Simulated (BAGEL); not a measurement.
**SiN2H6O (SMILES N[SiH](N)O): RI-MP2/def2-SVP (density fitting with qzvpp-jkfit)**

What is the energy change on altering one bond length of SiN2H6O at RI-MP2/def2-SVP (density fitting with qzvpp-jkfit)? 

The results are computed with BAGEL 1.2.2.

### 1 Starting point

SiN2H6O has 10 atoms, charge 0, and is taken as a singlet. As SMILES, `N[SiH](N)O`. The shape is that of a PBE0-D4/def2-TZVP optimisation. This is one conformer, not always the lowest.

Bond lengths: N1–Si2 1.713 Å, Si2–N3 1.706 Å, Si2–O4 1.648 Å, N1–H5 1.007 Å, N1–H6 1.007 Å, Si2–H7 1.482 Å, N3–H8 1.007 Å, N3–H9 1.006 Å, O4–H10 0.959 Å. Some angles: N1–Si2–N3 104.7°, N1–Si2–O4 106.6°, N3–Si2–O4 119.3°, N1–Si2–H7 118.9°, N3–Si2–H7 106.1°, O4–Si2–H7 102.2°, Si2–N1–H5 119.8°, Si2–N1–H6 119.6°, Si2–N3–H8 121.6°, Si2–N3–H9 120.9°.

### 2 A single-point energy at RI-MP2/def2-SVP (density fitting with qzvpp-jkfit)

File input.json:

```json
{ "bagel": [

{
  "title": "molecule",
  "basis": "svp",
  "df_basis": "qzvpp-jkfit",
  "angstrom": "true",
  "geometry": [
    { "atom": "N", "xyz": [   -0.775500,    1.215500,   -0.137800 ] },
    { "atom": "Si", "xyz": [    0.492300,    0.085700,    0.087100 ] },
    { "atom": "N", "xyz": [   -0.248600,   -1.249800,    0.847400 ] },
    { "atom": "O", "xyz": [    1.206700,   -0.118300,   -1.384200 ] },
    { "atom": "H", "xyz": [   -0.620700,    2.036300,   -0.700200 ] },
    { "atom": "H", "xyz": [   -1.413200,    1.405300,    0.618200 ] },
    { "atom": "H", "xyz": [    1.642700,    0.459500,    0.944000 ] },
    { "atom": "H", "xyz": [   -1.123500,   -1.625000,    0.519700 ] },
    { "atom": "H", "xyz": [    0.302300,   -1.942900,    1.325300 ] },
    { "atom": "H", "xyz": [    0.620800,   -0.317400,   -2.116600 ] }
  ]
},
{
  "title": "hf",
  "charge": 0
},
{
  "title": "mp2",
  "charge": 0,
  "ncore": 8
}

]}
```

The run is started by

```
BAGEL_NUM_THREADS=1 BAGEL input.json > input.out
```

Output:

```text
* using 1 threads per process

  ===============================================================
  ===============================================================

  *** Geometry ***

  { "atom" : "N", "xyz" : [     -1.465483,      2.296962,     -0.260404 ] },
  { "atom" : "Si", "xyz" : [      0.930312,      0.161950,      0.164595 ] },
  { "atom" : "N", "xyz" : [     -0.469786,     -2.361780,      1.601354 ] },
  { "atom" : "O", "xyz" : [      2.280333,     -0.223555,     -2.615759 ] },
  { "atom" : "H", "xyz" : [     -1.172953,      3.848049,     -1.323186 ] },
  { "atom" : "H", "xyz" : [     -2.670561,      2.655632,      1.168229 ] },
  { "atom" : "H", "xyz" : [      3.104253,      0.868329,      1.783901 ] },
  { "atom" : "H", "xyz" : [     -2.123107,     -3.070805,      0.982091 ] },
  { "atom" : "H", "xyz" : [      0.571264,     -3.671549,      2.504454 ] },
  { "atom" : "H", "xyz" : [      1.173142,     -0.599799,     -3.999794 ] },

  Number of auxiliary basis functions:      467

  Since a DF basis is specified, we compute 2- and 3-index integrals:
    o Being stored without compression. Storage requirement is 0.030 GB

  Number of basis functions:       90
  Number of electrons      :       42

    * METHOD: MOLECULE                             0.46

  *** RHF ***

  === Nuclear Repulsion ===
   186.6158375774

      * DIIS with orbital gradients will be used.

  === RHF iteration (svp) ===
      0       -475.75880855          0.02284656           0.15
      1       -475.97644893          0.01299425           0.13
      2       -476.06199471          0.00130422           0.13
      3       -476.06318654          0.00044830           0.13
      4       -476.06329485          0.00008731           0.13
      5       -476.06329989          0.00001379           0.12
      6       -476.06330012          0.00000356           0.11
      7       -476.06330013          0.00000093           0.14
      8       -476.06330013          0.00000026           0.10
      9       -476.06330013          0.00000010           0.10
     10       -476.06330013          0.00000004           0.13
     11       -476.06330013          0.00000001           0.12
     12       -476.06330013          0.00000000           0.13
    * SCF iteration converged.

    * Permanent dipole moment:
           (    0.830691,     0.130049,     0.067057) a.u.

    * METHOD: HF                                   1.96

  *** RHF ***

  === Nuclear Repulsion ===
   186.6158375774

      * DIIS with orbital gradients will be used.

  === RHF iteration (svp) ===
      0       -476.06330013          0.00000000           0.11
    * SCF iteration converged.

    * Permanent dipole moment:
           (    0.830691,     0.130049,     0.067057) a.u.

  === DF-MP2 calculation ===

    * freezing 8 orbitals
    * 3-index integral transformation done
    * assembly done

      MP2 correlation energy:   -0.6260731261      0.09

      MP2 total energy:       -476.6893732607

    * METHOD: MP2                                  0.36

  ===============================================================
```

Wall time 3.3 s (1 thread of Intel Xeon at 2.50GHz (Skylake/Cascade Lake), shared host); peak memory 0.12 GiB.

### 3 The distorted shape, same level

File job.json:

```json
{ "bagel" : [

{
  "title" : "molecule",
  "basis" : "svp",
  "df_basis" : "qzvpp-jkfit",
  "angstrom" : "true",
  "geometry" : [
    { "atom" : "N", "xyz" : [      -0.664382,       1.415795,      -0.251828 ] },
    { "atom" : "Si", "xyz" : [       0.603418,       0.285995,      -0.026928 ] },
    { "atom" : "N", "xyz" : [      -0.248600,      -1.249800,       0.847400 ] },
    { "atom" : "O", "xyz" : [       1.317818,       0.081995,      -1.498228 ] },
    { "atom" : "H", "xyz" : [      -0.509582,       2.236595,      -0.814228 ] },
    { "atom" : "H", "xyz" : [      -1.302082,       1.605595,       0.504172 ] },
    { "atom" : "H", "xyz" : [       1.753818,       0.659795,       0.829972 ] },
    { "atom" : "H", "xyz" : [      -1.123500,      -1.625000,       0.519700 ] },
    { "atom" : "H", "xyz" : [       0.302300,      -1.942900,       1.325300 ] },
    { "atom" : "H", "xyz" : [       0.731918,      -0.117105,      -2.230628 ] }
  ]
},

{ "title" : "hf" },

{ "title" : "mp2", "ncore" : 8 }

]}
```

The run is started by

```
BAGEL_NUM_THREADS=1 BAGEL job.json > job.out
```

Output:

```text
* using 1 threads per process

  ===============================================================
  ===============================================================

  *** Geometry ***

  { "atom" : "N", "xyz" : [     -1.255500,      2.675465,     -0.475886 ] },
  { "atom" : "Si", "xyz" : [      1.140295,      0.540452,     -0.050887 ] },
  { "atom" : "N", "xyz" : [     -0.469786,     -2.361780,      1.601354 ] },
  { "atom" : "O", "xyz" : [      2.490315,      0.154948,     -2.831241 ] },
  { "atom" : "H", "xyz" : [     -0.962970,      4.226552,     -1.538668 ] },
  { "atom" : "H", "xyz" : [     -2.460578,      3.034135,      0.952747 ] },
  { "atom" : "H", "xyz" : [      3.314236,      1.246832,      1.568420 ] },
  { "atom" : "H", "xyz" : [     -2.123107,     -3.070805,      0.982091 ] },
  { "atom" : "H", "xyz" : [      0.571264,     -3.671549,      2.504454 ] },
  { "atom" : "H", "xyz" : [      1.383125,     -0.221296,     -4.215276 ] },

  Number of auxiliary basis functions:      467

  Since a DF basis is specified, we compute 2- and 3-index integrals:
    o Being stored without compression. Storage requirement is 0.030 GB

  Number of basis functions:       90
  Number of electrons      :       42

    * METHOD: MOLECULE                             0.44

  *** RHF ***

  === Nuclear Repulsion ===
   179.9937735178

      * DIIS with orbital gradients will be used.

  === RHF iteration (svp) ===
      0       -475.71917465          0.02347511           0.13
      1       -475.94144283          0.01375629           0.13
      2       -476.03761003          0.00128935           0.11
      3       -476.03888577          0.00039737           0.10
      4       -476.03897405          0.00009465           0.08
      5       -476.03898080          0.00001917           0.10
      6       -476.03898134          0.00000774           0.13
      7       -476.03898141          0.00000272           0.13
      8       -476.03898141          0.00000061           0.13
      9       -476.03898141          0.00000022           0.12
     10       -476.03898141          0.00000009           0.13
     11       -476.03898141          0.00000003           0.13
     12       -476.03898141          0.00000001           0.13
     13       -476.03898141          0.00000001           0.13
    * SCF iteration converged.

    * Permanent dipole moment:
           (    0.653853,    -0.226413,     0.252799) a.u.

    * METHOD: HF                                   2.02

  *** RHF ***

  === Nuclear Repulsion ===
   179.9937735178

      * DIIS with orbital gradients will be used.

  === RHF iteration (svp) ===
      0       -476.03898141          0.00000000           0.13
    * SCF iteration converged.

    * Permanent dipole moment:
           (    0.653853,    -0.226413,     0.252799) a.u.

  === DF-MP2 calculation ===

    * freezing 8 orbitals
    * 3-index integral transformation done
    * assembly done

      MP2 correlation energy:   -0.6284991270      0.09

      MP2 total energy:       -476.6674805417

    * METHOD: MP2                                  0.38

  ===============================================================
```

Wall time 3.6 s (1 thread of Intel Xeon at 2.50GHz (Skylake/Cascade Lake), shared host); peak memory 0.12 GiB.

### 4 What came out

At RI-MP2/def2-SVP (density fitting with qzvpp-jkfit), 8 core orbitals frozen:

| quantity | value |
| --- | --- |
| first shape: total energy | -476.68937 Eh |
| first shape: correlation energy (8 core orbitals frozen) | -626.1 mEh |
| distorted shape: total energy | -476.66748 Eh |
| distorted shape: correlation energy (8 core orbitals frozen) | -628.5 mEh |
| energy change with the Si2–N3 bond stretched from 1.706 to 1.962 Å | 0.596 eV |

In words: With the Si2–N3 bond stretched from 1.706 to 1.962 Å the energy rises by 0.60 eV (13.7 kcal/mol). The first shape isn't relaxed at this level, so the change isn't measured from a minimum.
